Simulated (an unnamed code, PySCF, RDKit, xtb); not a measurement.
# Isomers of C3H10GeSSi, a sample narrowed down, part 2 of 2

A sample of isomers of C3H10GeSSi is drawn. Aim: find which of them has the lowest free energy at 298.15 K, then its properties. The sample is small against all isomers, and the most stable one of this formula need not be in it.

xtb, the unnamed code and PySCF; isolated molecules. Earlier steps stand in the parts before.

## Step 11: c809a at CCSD(T)/def2-SVP

The input, input.yaml:

```yaml
crystal:
  periodic: [false, false, false]
  atoms:
    - {symbol: C, position_ang: [-0.884205, -0.949829, 1.070413]}
    - {symbol: C, position_ang: [-0.598279, -2.195686, 0.649405]}
    - {symbol: C, position_ang: [-0.797862, -3.417893, 1.499398]}
    - {symbol: Ge, position_ang: [0.991337, -0.679161, -1.614920]}
    - {symbol: S, position_ang: [0.046932, -2.606778, -0.960836]}
    - {symbol: Si, position_ang: [2.388463, 0.116770, 0.152079]}
    - {symbol: H, position_ang: [-0.789683, -0.066472, 0.433050]}
    - {symbol: H, position_ang: [-1.257426, -0.790902, 2.086538]}
    - {symbol: H, position_ang: [-1.259220, -3.152887, 2.461679]}
    - {symbol: H, position_ang: [-1.449350, -4.146387, 0.988318]}
    - {symbol: H, position_ang: [0.162241, -3.925630, 1.688216]}
    - {symbol: H, position_ang: [-0.084192, 0.340419, -2.039838]}
    - {symbol: H, position_ang: [1.777439, -1.102633, -2.866217]}
    - {symbol: H, position_ang: [2.718836, -1.022649, 1.055859]}
    - {symbol: H, position_ang: [3.651113, 0.654882, -0.442658]}
    - {symbol: H, position_ang: [1.729225, 1.211562, 0.922957]}
basis:
  gaussian: {orbitals: def2-SVP}
correlation: {method: ccsd_t, frozen_orbitals: {C: 1, Si: 5, H: 0, Ge: 9, S: 5}}
```

On the command line:

```bash
$ dft run input.yaml --threads 4 --pin off --max-ram 7830MiB --events-out events.jsonl --progress --plain --runs-dir runs
```

The log of the run, cut to the lines that bear on the results:

```text
Warning: RAYON_NUM_THREADS=4 ignored (pool sized by the plan → 4); use --threads N
Functional definition: HF
  name "HF"
[...]
1595 factors; integrals over basis functions are off by at most 1.4e-3 eV
[...]
mean field -78387.36207833 eV, -2880.6824235161 hartree, gradient 5.5e-6 eV, S^2 0.000000; 0 other end points of the search recorded, 0 dependent functions left out
22 core orbitals not correlated: weight in the atoms' cores, before any rotation towards them, 1.000 or more for the frozen orbitals, at most 0.000 for the correlated occupied ones
reference -78387.36207833 eV, -2880.6824235161 hartree; 23, 23 occupied and 115, 115 virtual orbitals, 1595 factors
second order -24.00654511 eV of doubles, -0.00000000 eV of singles
cycle   1  -25.02987863 eV  change    -1.0e0 eV  update   1.2e-1
[...]
cycle   8  -25.99230907 eV  change   -4.8e-5 eV  update   5.7e-5
perturbative correction -0.89131519 eV, -0.0327552292 hartree
Total energy: -78414.24570258 eV, -2881.6703784852 hartree
```

Run time: 46 s. Hardware: 4 threads of Arm Neoverse V2, shared host; peak memory 1.5 GiB.

For c829c the log finds that unrestricted Hartree-Fock orbitals lie lower, a sign to watch the closed-shell reference there.

## Step 12: Free energies and the winner

Energies in kcal/mol from c829c; G adds the thermal terms to the CCSD(T)/def2-SVP + MP2/def2-TZVPP - MP2/def2-SVP energy. The columns left of the relaxed level are at the tight-binding geometries.

```tsv
label	SMILES	spin	GFN2-xTB	HF/STO-3G	r2SCAN-D4/def2-SVP	r2SCAN-D4/def2-SVP, relaxed	HF/def2-SVP	MP2/def2-SVP	CCSD(T)/def2-SVP + MP2/def2-TZVPP - MP2/def2-SVP	G	share at equilibrium	T1
c829c	C=[CH][GeH2][S][SiH2]C	singlet	0.0	0.0	0.0	0.0	0.0	0.0	0.0	0.0	100.0 %	0.010
c809a	C=C(C)[S][GeH2][SiH3]	singlet	-0.2	16.1	21.8	20.9	27.5	22.5	25.2	24.1	< 0.1 %	0.011
c251c	C[S][GeH2][SiH]1CC1	singlet	24.2	16.8	25.1	25.3	37.7	29.7	30.5	32.7	< 0.1 %	0.011
```

Lowest found: c829c, `C=[CH][GeH2][S][SiH2]C`, a singlet. Bond lengths: C1–C2 1.340 Å, C2–Ge4 1.937 Å, Ge4–S5 2.242 Å, C3–Si6 1.876 Å, S5–Si6 2.159 Å, C1–H7 1.097 Å, C1–H8 1.098 Å, C2–H9 1.098 Å, Ge4–H10 1.539 Å, Ge4–H11 1.535 Å, Si6–H12 1.495 Å, Si6–H13 1.493 Å, C3–H14 1.101 Å, C3–H15 1.103 Å, C3–H16 1.101 Å. Some angles: C1–C2–Ge4 122.5°, C2–Ge4–S5 110.3°, Ge4–S5–Si6 100.6°, C3–Si6–S5 112.8°, C1–C2–H9 119.4°, Ge4–C2–H9 118.0°, C2–C1–H7 121.9°, C2–C1–H8 121.9°, C2–Ge4–H10 108.3°, C2–Ge4–H11 112.5°.

```xyz
16

C     1.8252    0.7707    2.2210
C     0.5026    0.9461    2.3497
C     0.5182   -0.4102   -1.4565
Ge   -0.7682   -0.4956    2.1080
S    -2.2110    0.0044    0.4664
Si   -0.8597    0.7866   -1.0245
H     2.5358    1.5964    2.3514
H     2.2605   -0.2084    1.9827
H     0.1113    1.9459    2.5812
H     0.0153   -1.7793    1.7787
H    -1.6630   -0.7017    3.3380
H    -0.2791    2.0916   -0.5836
H    -1.7345    1.0324   -2.2088
H     0.1095   -1.3887   -1.7532
H     1.1153   -0.0135   -2.2944
H     1.1977   -0.5627   -0.6033
```

## Step 13: Density, orbitals and dipole (PBE0/def2-SVPD)

The input, input.yaml:

```yaml
crystal:
  periodic: [false, false, false]
  atoms:
    - symbol: C
      position_ang: [1.825239, 0.770662, 2.221043]
    - symbol: C
      position_ang: [0.502611, 0.946101, 2.349665]
    - symbol: C
      position_ang: [0.518201, -0.410184, -1.456511]
    - symbol: Ge
      position_ang: [-0.768192, -0.495628, 2.107969]
    - symbol: S
      position_ang: [-2.211008, 0.004427, 0.466449]
    - symbol: Si
      position_ang: [-0.859738, 0.786580, -1.024492]
    - symbol: H
      position_ang: [2.535762, 1.596385, 2.351394]
    - symbol: H
      position_ang: [2.260529, -0.208421, 1.982734]
    - symbol: H
      position_ang: [0.111327, 1.945940, 2.581213]
    - symbol: H
      position_ang: [0.015286, -1.779279, 1.778739]
    - symbol: H
      position_ang: [-1.663016, -0.701691, 3.338011]
    - symbol: H
      position_ang: [-0.279146, 2.091579, -0.583581]
    - symbol: H
      position_ang: [-1.734469, 1.032376, -2.208819]
    - symbol: H
      position_ang: [0.109501, -1.388683, -1.753241]
    - symbol: H
      position_ang: [1.115275, -0.013505, -2.294384]
    - symbol: H
      position_ang: [1.197680, -0.562741, -0.603306]
basis:
  gaussian:
    orbitals: def2-SVPD
hamiltonian:
  xc: pbe0
total_charge: 0
output:
  forces: true
  orbitals: {seedname: orbitals}
```

On the command line:

```bash
$ dft run input.yaml --threads 4 --pin off --max-ram 7830MiB --events-out events.jsonl --progress --plain --runs-dir runs
```

The log of the run, cut to the lines that bear on the results:

```text
Warning: RAYON_NUM_THREADS=4 ignored (pool sized by the plan → 4); use --threads N
Functional definition: PBE0
  name "PBE0"
[...]
2241 factors; integrals over basis functions are off by at most 1.4e-3 eV
[...]
mean field -78473.06792063 eV, -2883.8320551274 hartree, gradient 5.1e-5 eV, S^2 0.000000; 0 other end points of the search recorded, 0 dependent functions left out
[...]
Atom 11 at    -0.279146     2.091579    -0.583581 Å, force    -0.022834    -0.017551     0.019537 eV/Å
Atom 12 at    -1.734469     1.032376    -2.208819 Å, force    -0.012118    -0.004563     0.003845 eV/Å
Atom 13 at     0.109501    -1.388683    -1.753241 Å, force     0.026215     0.054318     0.012667 eV/Å
Atom 14 at     1.115275    -0.013505    -2.294384 Å, force    -0.036621    -0.006730     0.045351 eV/Å
Atom 15 at     1.197680    -0.562741    -0.603306 Å, force    -0.041185     0.006211    -0.054360 eV/Å
Dipole moment:     0.501716     0.008094     0.065786 e Å
```

Wall time 8.7 s (4 threads of Arm Neoverse V2, shared host); peak memory 0.94 GiB.

## Step 14: Electronic excitations (TD-PBE0/def2-SVPD)

An in-house driver calls PySCF's response routines at TD-PBE0/def2-SVPD; it has no typed input.

The log of the run:

```text
coarse grid: 60408 points
cycle   1  E = -2883.7727541276  dE = -4.345e-01  |g| = 5.433e-01  |ddm| = 5.004e+00
cycle   2  E = -2883.7556681203  dE =  1.709e-02  |g| = 6.250e-01  |ddm| = 1.593e+00
cycle   3  E = -2883.8320103357  dE = -7.634e-02  |g| = 2.665e-02  |ddm| = 9.208e-01
cycle   4  E = -2883.8321217719  dE = -1.114e-04  |g| = 1.753e-02  |ddm| = 7.996e-02
cycle   5  E = -2883.8322129412  dE = -9.117e-05  |g| = 2.543e-03  |ddm| = 3.317e-02
cycle   6  E = -2883.8322148731  dE = -1.932e-06  |g| = 8.263e-04  |ddm| = 5.632e-03
final grid: 124056 points
cycle   7  E = -2883.8321361632  dE =  2.313e-08  |g| = 1.053e-03  |ddm| = 8.498e-03
cycle   8  E = -2883.8321358788  dE =  2.843e-07  |g| = 1.430e-03  |ddm| = 4.195e-03
cycle   9  E = -2883.8321365201  dE = -6.412e-07  |g| = 1.407e-04  |ddm| = 2.365e-03
cycle  10  E = -2883.8321365252  dE = -5.110e-09  |g| = 2.623e-05  |ddm| = 1.829e-04
cycle  11  E = -2883.8321365254  dE = -1.673e-10  |g| = 5.160e-06  |ddm| = 4.643e-05
converged SCF energy = -2883.8321365254

Static polarisability (au): isotropic 116.376, principal 99.310 121.441 128.378

Singlet excitations
state   eV       nm        f      main configurations
  1   5.0667    244.7   0.01012   H->L 0.97
  2   5.9374    208.8   0.00364   H->L+1 0.88
  3   6.2213    199.3   0.01054   H->L+2 0.81, H->L+3 0.09
  4   6.2548    198.2   0.04247   H-2->L 0.57, H-1->L 0.28
  5   6.5020    190.7   0.04506   H->L+3 0.83
  6   6.6248    187.2   0.17574   H-1->L 0.52, H-2->L 0.18, H-3->L 0.11
  7   6.9520    178.3   0.01496   H-4->L 0.25, H->L+4 0.21, H->L+6 0.17
  8   7.0077    176.9   0.00669   H->L+4 0.37, H-4->L 0.16, H-3->L 0.15

Triplet excitations (Tamm-Dancoff, eV): 4.1402 4.7922 5.6406
```

The roots found:

```tsv
excited state	energy (eV)	strength
1	5.067	0.0101
2	5.937	0.0036
3	6.221	0.0105
4	6.255	0.0425
5	6.502	0.0451
6	6.625	0.1757
7	6.952	0.0150
8	7.008	0.0067
```

## Step 15: NMR shieldings (GIAO PBE0/pcSseg-1)

An in-house driver calls PySCF's response routines at GIAO PBE0/pcSseg-1; it has no typed input.

The log of the run:

```text
coarse grid: 60408 points
cycle   1  E = -2884.0280864123  dE = -4.583e-01  |g| = 9.474e-01  |ddm| = 3.641e+00
cycle   2  E = -2883.9937671834  dE =  3.432e-02  |g| = 9.992e-01  |ddm| = 1.198e+00
cycle   3  E = -2884.1169380036  dE = -1.232e-01  |g| = 8.195e-02  |ddm| = 7.479e-01
cycle   4  E = -2884.1179207157  dE = -9.827e-04  |g| = 2.615e-02  |ddm| = 1.070e-01
cycle   5  E = -2884.1181157825  dE = -1.951e-04  |g| = 6.435e-03  |ddm| = 3.692e-02
cycle   6  E = -2884.1181245076  dE = -8.725e-06  |g| = 2.975e-03  |ddm| = 7.032e-03
final grid: 124056 points
cycle   7  E = -2884.1180578164  dE =  4.435e-06  |g| = 5.096e-03  |ddm| = 6.568e-03
cycle   8  E = -2884.1180426098  dE =  1.521e-05  |g| = 9.160e-03  |ddm| = 1.044e-02
cycle   9  E = -2884.1180646212  dE = -2.201e-05  |g| = 4.098e-04  |ddm| = 6.725e-03
cycle  10  E = -2884.1180646758  dE = -5.456e-08  |g| = 5.617e-05  |ddm| = 5.794e-04
cycle  11  E = -2884.1180646760  dE = -2.310e-10  |g| = 3.231e-06  |ddm| = 2.741e-05
converged SCF energy = -2884.1180646760

GIAO shielding tensors (ppm)
atom      isotropic    diamagn.    paramagn.     s11        s22        s33       span
  0 C       39.167     255.239    -216.072    -88.538     48.357    157.682    246.220
  1 C       40.220     261.503    -221.284    -75.567     30.184    166.042    241.610
  2 C      186.470     256.546     -70.076    176.035    188.190    195.184     19.150
  3 Ge    1412.729    2757.935   -1345.206   1301.148   1436.789   1500.248    199.100
  4 S      784.294    1059.861    -275.567    765.071    790.691    797.120     32.049
  5 Si     374.924     879.817    -504.893    319.419    383.003    422.350    102.931
  6 H       24.781      28.305      -3.524     21.200     24.182     28.960      7.759
  7 H       25.030      31.852      -6.822     20.323     24.766     30.000      9.676
  8 H       24.714      30.946      -6.232     22.016     24.208     27.919      5.903
  9 H       26.387      30.376      -3.989     20.372     22.323     36.466     16.094
 10 H       26.195      28.261      -2.066     19.424     21.175     37.987     18.563
 11 H       26.553      30.499      -3.946     22.949     25.013     31.697      8.748
 12 H       26.506      28.539      -2.034     22.178     24.459     32.879     10.701
 13 H       30.976      31.328      -0.353     26.722     28.686     37.519     10.798
 14 H       31.119      30.428       0.691     26.719     27.084     39.555     12.836
 15 H       30.677      34.760      -4.082     24.996     30.841     36.195     11.199
```

Isotropic shieldings (absolute, not shifts):

```tsv
atoms	shielding (ppm)
C1	39.2
C2	40.2
C3	186.5
Ge4	1412.7
S5	784.3
Si6	374.9
H7	24.78
H8	25.03
H9	24.71
H10	26.39
H11	26.20
H12	26.55
H13	26.51
H14	30.98
H15	31.12
H16	30.68
```

## Step 16: The cation at the same geometry (PBE0/def2-SVPD)

Changes to input.yaml since step 13:

```diff
@@ -36,9 +36,5 @@
 basis:
-  gaussian:
-    orbitals: def2-SVPD
-hamiltonian:
-  xc: pbe0
-total_charge: 0
-output:
-  forces: true
-  orbitals: {seedname: orbitals}
+  gaussian: {orbitals: def2-SVPD}
+total_charge: 1
+magnetization: {spin_polarized: true, initial_magnetization: 1}
+hamiltonian: {xc: {name: PBE0}}
```

On the command line:

```bash
$ dft run input.yaml --threads 4 --pin off --max-ram 7830MiB --events-out events.jsonl --progress --plain --runs-dir runs
```

The log of the run, cut to the lines that bear on the results:

```text
Warning: RAYON_NUM_THREADS=4 ignored (pool sized by the plan → 4); use --threads N
Functional definition: PBE0
  name "PBE0"
[...]
2111 factors; their error is unknown
[...]
mean field -78464.14904997 eV, -2883.5042926759 hartree, gradient 3.5e-5 eV, S^2 0.755450; 5 other end points of the search recorded, 0 dependent functions left out
reference -78464.14910064 eV, -2883.5042945379 hartree; 45, 44 occupied and 184, 185 virtual orbitals, 2111 factors
Total energy: -78464.14910064 eV, -2883.5042945379 hartree
```

Run time: 22 s. Hardware: 4 threads of Arm Neoverse V2, shared host; peak memory 1.3 GiB.

Difference from the parent: 8.92 eV.

## Step 17: The anion at the same geometry (PBE0/def2-SVPD)

The input, input.yaml:

```yaml
crystal:
  periodic: [false, false, false]
  atoms:
    - {symbol: C, position_ang: [1.825239, 0.770662, 2.221043]}
    - {symbol: C, position_ang: [0.502611, 0.946101, 2.349665]}
    - {symbol: C, position_ang: [0.518201, -0.410184, -1.456511]}
    - {symbol: Ge, position_ang: [-0.768192, -0.495628, 2.107969]}
    - {symbol: S, position_ang: [-2.211008, 0.004427, 0.466449]}
    - {symbol: Si, position_ang: [-0.859738, 0.786580, -1.024492]}
    - {symbol: H, position_ang: [2.535762, 1.596385, 2.351394]}
    - {symbol: H, position_ang: [2.260529, -0.208421, 1.982734]}
    - {symbol: H, position_ang: [0.111327, 1.945940, 2.581213]}
    - {symbol: H, position_ang: [0.015286, -1.779279, 1.778739]}
    - {symbol: H, position_ang: [-1.663016, -0.701691, 3.338011]}
    - {symbol: H, position_ang: [-0.279146, 2.091579, -0.583581]}
    - {symbol: H, position_ang: [-1.734469, 1.032376, -2.208819]}
    - {symbol: H, position_ang: [0.109501, -1.388683, -1.753241]}
    - {symbol: H, position_ang: [1.115275, -0.013505, -2.294384]}
    - {symbol: H, position_ang: [1.197680, -0.562741, -0.603306]}
basis:
  gaussian:
    orbitals: def2-SVPD
hamiltonian:
  xc: pbe0
total_charge: -1
magnetization:
  spin_polarized: true
  initial_magnetization: 1
scf:
  lower_state_search: "off"
```

On the command line:

```bash
$ dft run input.yaml --threads 4 --pin off --max-ram 7830MiB --events-out events.jsonl --progress --plain --runs-dir runs
```

The log of the run, cut to the lines that bear on the results:

```text
Warning: RAYON_NUM_THREADS=4 ignored (pool sized by the plan → 4); use --threads N
Functional definition: PBE0
  name "PBE0"
[...]
2111 factors; their error is unknown
[...]
mean field -78472.44138107 eV, -2883.8090302233 hartree, gradient 4.1e-6 eV, S^2 0.754867; 0 other end points of the search recorded, 0 dependent functions left out
reference -78472.44143636 eV, -2883.8090322548 hartree; 46, 45 occupied and 183, 184 virtual orbitals, 2111 factors
Total energy: -78472.44143636 eV, -2883.8090322548 hartree
Checks for a lower state left out: stability, starts, cluster_reference, orbital_swaps, neighbouring_geometries, increment
```

Run time: 11 s. Hardware: 4 threads of Arm Neoverse V2, shared host; peak memory 1.1 GiB.

Parent less the species with the added electron: -0.63 eV. The extra electron isn't bound at this geometry, so the number measures the basis, not the molecule.

## Step 18: The triplet at the same geometry (PBE0/def2-SVPD)

Changes to input.yaml since step 17:

```diff
@@ -20,11 +20,4 @@
 basis:
-  gaussian:
-    orbitals: def2-SVPD
-hamiltonian:
-  xc: pbe0
-total_charge: -1
-magnetization:
-  spin_polarized: true
-  initial_magnetization: 1
-scf:
-  lower_state_search: "off"
+  gaussian: {orbitals: def2-SVPD}
+hamiltonian: {xc: {name: PBE0}}
+magnetization: {spin_polarized: true, initial_magnetization: 2}
```

On the command line:

```bash
$ dft run input.yaml --threads 4 --pin off --max-ram 7830MiB --events-out events.jsonl --progress --plain --runs-dir runs
```

The log of the run, cut to the lines that bear on the results:

```text
Warning: RAYON_NUM_THREADS=4 ignored (pool sized by the plan → 4); use --threads N
Functional definition: PBE0
  name "PBE0"
[...]
2111 factors; their error is unknown
[...]
mean field -78468.97858549 eV, -2883.6817748327 hartree, gradient 2.2e-5 eV, S^2 2.008595; 2 other end points of the search recorded, 0 dependent functions left out
reference -78468.97863456 eV, -2883.6817766360 hartree; 46, 44 occupied and 183, 185 virtual orbitals, 2111 factors
Total energy: -78468.97863456 eV, -2883.6817766360 hartree
```

Wall time 18 s (4 threads of Arm Neoverse V2, shared host); peak memory 1.3 GiB.

It lies 4.09 eV above the singlet.

## Step 19: Results

The summary covers parts 1 to 2.

| quantity | value |
| --- | --- |
| lowest structure found | C=[CH][GeH2][S][SiH2]C, singlet |
| next finalist | C=C(C)[S][GeH2][SiH3], singlet, 24.1 kcal/mol higher in G |
| share at equilibrium, among the finalists | 100.0 % |
| funnel | 26 starts, 25 minima at GFN2-xTB, 14 screening runs, 3 relaxed, 3 ranked |
| dipole moment (PBE0/def2-SVPD) | 2.43 D |
| HOMO energy (PBE0/def2-SVPD) | -7.10 eV |
| LUMO energy (PBE0/def2-SVPD) | -0.93 eV |
| HOMO–LUMO gap (PBE0/def2-SVPD) | 6.18 eV |
| lowest excitation (TD-PBE0/def2-SVPD) | 5.07 eV (f = 0.010) |
| strongest of the states computed, same level | 6.62 eV (f = 0.176) |
| lowest triplet excitation, same level, Tamm-Dancoff | 4.14 eV |
| vertical ionisation energy | 8.92 eV |
| vertical electron affinity | -0.63 eV (unbound: the value depends on the basis) |
| vertical triplet less singlet | +4.09 eV |

**Reading.** The lowest structure found is `C=[CH][GeH2][S][SiH2]C`. The margin of 24.1 kcal/mol over the next finalist is beyond the usual error of the last level; it says nothing of structures that weren't ranked. HF/STO-3G, r2SCAN-D4/def2-SVP, r2SCAN-D4/def2-SVP, relaxed, HF/def2-SVP and MP2/def2-SVP already put its bonding pattern lowest among the structures in one piece; GFN2-xTB favours the singlet C=C(C)[S][GeH2][SiH3]. 7 minima inside the window were never screened. Lowest found is not proven lowest: the search is finite, and each finalist counts with one conformer. Only 8 drawn patterns were tried, so whole families of isomers are missing, and the result ranks this sample alone.
